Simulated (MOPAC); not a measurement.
# PM3 run of C2H4BFGe (SMILES C#C[B](F)[GeH3])

Aim: the electrostatic solvation energy at fixed shape (COSMO, dmf) of C2H4BFGe at PM3, from 2 runs. 

Program for the calculation: MOPAC 23.2.5.

2 further runs of the same task are left out: 1 that didn't finish, 1 set aside as unsound or not needed.

### Step 1. The molecule

The species is C2H4BFGe (9 atoms), meant as a singlet with charge 0. SMILES: `C#C[B](F)[GeH3]`. The shape comes from GFN2-xTB, which is rough for such elements, and wasn't checked as a minimum.

Bond lengths: C1–C2 1.206 Å, C2–B3 1.508 Å, B3–F4 1.320 Å, B3–Ge5 2.030 Å, C1–H6 1.052 Å, Ge5–H7 1.494 Å, Ge5–H8 1.495 Å, Ge5–H9 1.495 Å. Some angles: C1–C2–B3 177.3°, C2–B3–F4 119.0°, C2–B3–Ge5 122.7°, F4–B3–Ge5 118.4°, C2–C1–H6 179.3°, B3–Ge5–H7 115.4°, B3–Ge5–H8 114.2°, B3–Ge5–H9 114.3°, H7–Ge5–H8 104.5°, H7–Ge5–H9 104.5°.

### Step 2. Energy and one-electron properties at PM3

Input file mol.mop:

```
ESP 1SCF VECTORS SHIFT=-5 PL ITRY=100 PM3 AUX(PRECISION=9) THREADS=1


C 1.755520 1 1.825700 1 0.612480 1
C 1.109430 1 1.049580 1 -0.046910 1
B 0.262220 1 0.065130 1 -0.812420 1
F 0.441020 1 -0.055450 1 -2.114270 1
Ge -1.152210 1 -1.086920 1 0.077070 1
H 2.330050 1 2.499170 1 1.181560 1
H -1.892750 1 -2.009070 1 -0.835340 1
H -0.629060 1 -1.974240 1 1.160990 1
H -2.224230 1 -0.313890 1 0.776840 1
```

Started as:

```
$ mopac mol.mop
```

mol.out:

```text
MOPAC v23.2.5
PM3 CALCULATION RESULTS
[...]
           Empirical Formula: C2 H4 B F Ge  =     9 atoms
      MOLECULAR POINT GROUP   :   Cs
[...]
     SCF FIELD WAS ACHIEVED
[...]
          FINAL HEAT OF FORMATION =         -8.20713 KCAL/MOL =     -34.33864 KJ/MOL
          COSMO AREA              =        136.33 SQUARE ANGSTROMS
          COSMO VOLUME            =        125.53 CUBIC ANGSTROMS
          IONIZATION POTENTIAL    =         10.873852 EV
          HOMO LUMO ENERGIES (EV) =        -10.874 -0.416
          NO. OF FILLED LEVELS    =         13
          MOLECULAR WEIGHT        =        130.4520         POINT GROUP:  Cs
[...]
                             CARTESIAN COORDINATES
   1    C        1.755520000     1.825700000     0.612480000
   2    C        1.109430000     1.049580000    -0.046910000
   3    B        0.262220000     0.065130000    -0.812420000
   4    F        0.441020000    -0.055450000    -2.114270000
   5   Ge       -1.152210000    -1.086920000     0.077070000
   6    H        2.330050000     2.499170000     1.181560000
   7    H       -1.892750000    -2.009070000    -0.835340000
   8    H       -0.629060000    -1.974240000     1.160990000
   9    H       -2.224230000    -0.313890000     0.776840000
           Empirical Formula: C2 H4 B F Ge  =     9 atoms
      MOLECULAR POINT GROUP   :   Cs
[...]
              NET ATOMIC CHARGES AND DIPOLE CONTRIBUTIONS
  ATOM NO.   TYPE          CHARGE      No. of ELECS.   s-Pop       p-Pop
    1          C          -0.099293        4.0993     1.22505     2.87424
    2          C          -0.214232        4.2142     1.22417     2.99007
    3          B          -0.033499        3.0335     1.09396     1.93954
    4          F          -0.059359        7.0594     1.57790     5.48145
    5         Ge           0.293628        3.7064     0.62193     3.08444
    6          H           0.187313        0.8127     0.81269
    7          H          -0.032276        1.0323     1.03228
    8          H          -0.021188        1.0212     1.02119
    9          H          -0.021094        1.0211     1.02109
 DIPOLE           X         Y         Z       TOTAL
 POINT-CHG.    -1.093    -0.686     1.594     2.051
 HYBRID         0.878     0.817    -0.108     1.204
 SUM           -0.214     0.131     1.487     1.508
[...]
 *     Error and normal termination messages reported in this calculation     *
 *                                                                            *
[...]
 * JOB ENDED NORMALLY                                                         *
[...]
```

It took 0.04 s on 1 thread of Arm Neoverse N1, shared host.

Atomic charges (e):

```
atom  program's own
  C1         -0.099
  C2         -0.214
  B3         -0.033
  F4         -0.059
 Ge5         +0.294
  H6         +0.187
  H7         -0.032
  H8         -0.021
  H9         -0.021
```

### Step 3. The charge distribution at PM3 (COSMO dmf)

Edit mol.mop of step 2 so:

```diff
@@ -1,4 +1,4 @@
-ESP 1SCF VECTORS SHIFT=-5 PL ITRY=100 PM3 AUX(PRECISION=9) THREADS=1
-
-
+pm3 itry=100 shift=-5 eps=37.2 pl esp vectors 1scf threads=1 aux(precision=6)
+C2H4BFGe, PM3
+C#C[B](F)[GeH3]
 C 1.755520 1 1.825700 1 0.612480 1
```

Started as:

```
$ mopac mol.mop
```

mol.out:

```text
MOPAC v23.2.5
PM3 CALCULATION RESULTS
[...]
           Empirical Formula: C2 H4 B F Ge  =     9 atoms
      MOLECULAR POINT GROUP   :   Cs
[...]
     SCF FIELD WAS ACHIEVED
[...]
          FINAL HEAT OF FORMATION =        -10.14070 KCAL/MOL =     -42.42867 KJ/MOL
          VAN DER WAALS AREA      =        136.33 SQUARE ANGSTROMS
          DIELECTRIC ENERGY       =         -0.09493 EV
          COSMO AREA              =        136.33 SQUARE ANGSTROMS
          COSMO VOLUME            =        125.53 CUBIC ANGSTROMS
          IONIZATION POTENTIAL    =         10.945519 EV
          HOMO LUMO ENERGIES (EV) =        -10.946 -0.394
          NO. OF FILLED LEVELS    =         13
          MOLECULAR WEIGHT        =        130.4520         POINT GROUP:  Cs
[...]
                             CARTESIAN COORDINATES
   1    C        1.755520000     1.825700000     0.612480000
   2    C        1.109430000     1.049580000    -0.046910000
   3    B        0.262220000     0.065130000    -0.812420000
   4    F        0.441020000    -0.055450000    -2.114270000
   5   Ge       -1.152210000    -1.086920000     0.077070000
   6    H        2.330050000     2.499170000     1.181560000
   7    H       -1.892750000    -2.009070000    -0.835340000
   8    H       -0.629060000    -1.974240000     1.160990000
   9    H       -2.224230000    -0.313890000     0.776840000
           Empirical Formula: C2 H4 B F Ge  =     9 atoms
      MOLECULAR POINT GROUP   :   Cs
[...]
              NET ATOMIC CHARGES AND DIPOLE CONTRIBUTIONS
  ATOM NO.   TYPE          CHARGE      No. of ELECS.   s-Pop       p-Pop
    1          C          -0.077798        4.0778     1.23279     2.84501
    2          C          -0.259095        4.2591     1.22852     3.03057
    3          B          -0.031233        3.0312     1.09766     1.93357
    4          F          -0.075773        7.0758     1.58094     5.49484
    5         Ge           0.296041        3.7040     0.62091     3.08305
    6          H           0.206854        0.7931     0.79315
    7          H          -0.030199        1.0302     1.03020
    8          H          -0.014444        1.0144     1.01444
    9          H          -0.014354        1.0144     1.01435
 DIPOLE           X         Y         Z       TOTAL
 POINT-CHG.    -1.088    -0.590     1.991     2.345
 HYBRID         0.894     0.818    -0.172     1.224
 SUM           -0.194     0.227     1.820     1.844
[...]
 *     Error and normal termination messages reported in this calculation     *
 *                                                                            *
[...]
 * JOB ENDED NORMALLY                                                         *
[...]
```

It took 0.04 s on 1 thread of Arm Neoverse N1, shared host.

Atomic charges (e):

```
atom  program's own
  C1         -0.078
  C2         -0.259
  B3         -0.031
  F4         -0.076
 Ge5         +0.296
  H6         +0.207
  H7         -0.030
  H8         -0.014
  H9         -0.014
```

### Step 4. Summary of results

Level: PM3.

```
                                        quantity           value
                        gas phase: dipole moment          1.51 D
                          gas phase: HOMO energy       -10.87 eV
                          gas phase: LUMO energy        -0.42 eV
                        gas phase: HOMO–LUMO gap        10.46 eV
                    gas phase: heat of formation   -8.2 kcal/mol
                       COSMO, dmf: dipole moment          1.84 D
                         COSMO, dmf: HOMO energy       -10.95 eV
                         COSMO, dmf: LUMO energy        -0.39 eV
                       COSMO, dmf: HOMO–LUMO gap        10.55 eV
                   COSMO, dmf: heat of formation  -10.1 kcal/mol
energy change from gas to solvent at fixed shape       -0.084 eV
```

In words: The solvent model (COSMO, dmf) lowers the energy by 0.08 eV (−1.9 kcal/mol) at the same shape. It holds the electrostatic part alone, without cavity or dispersion terms.
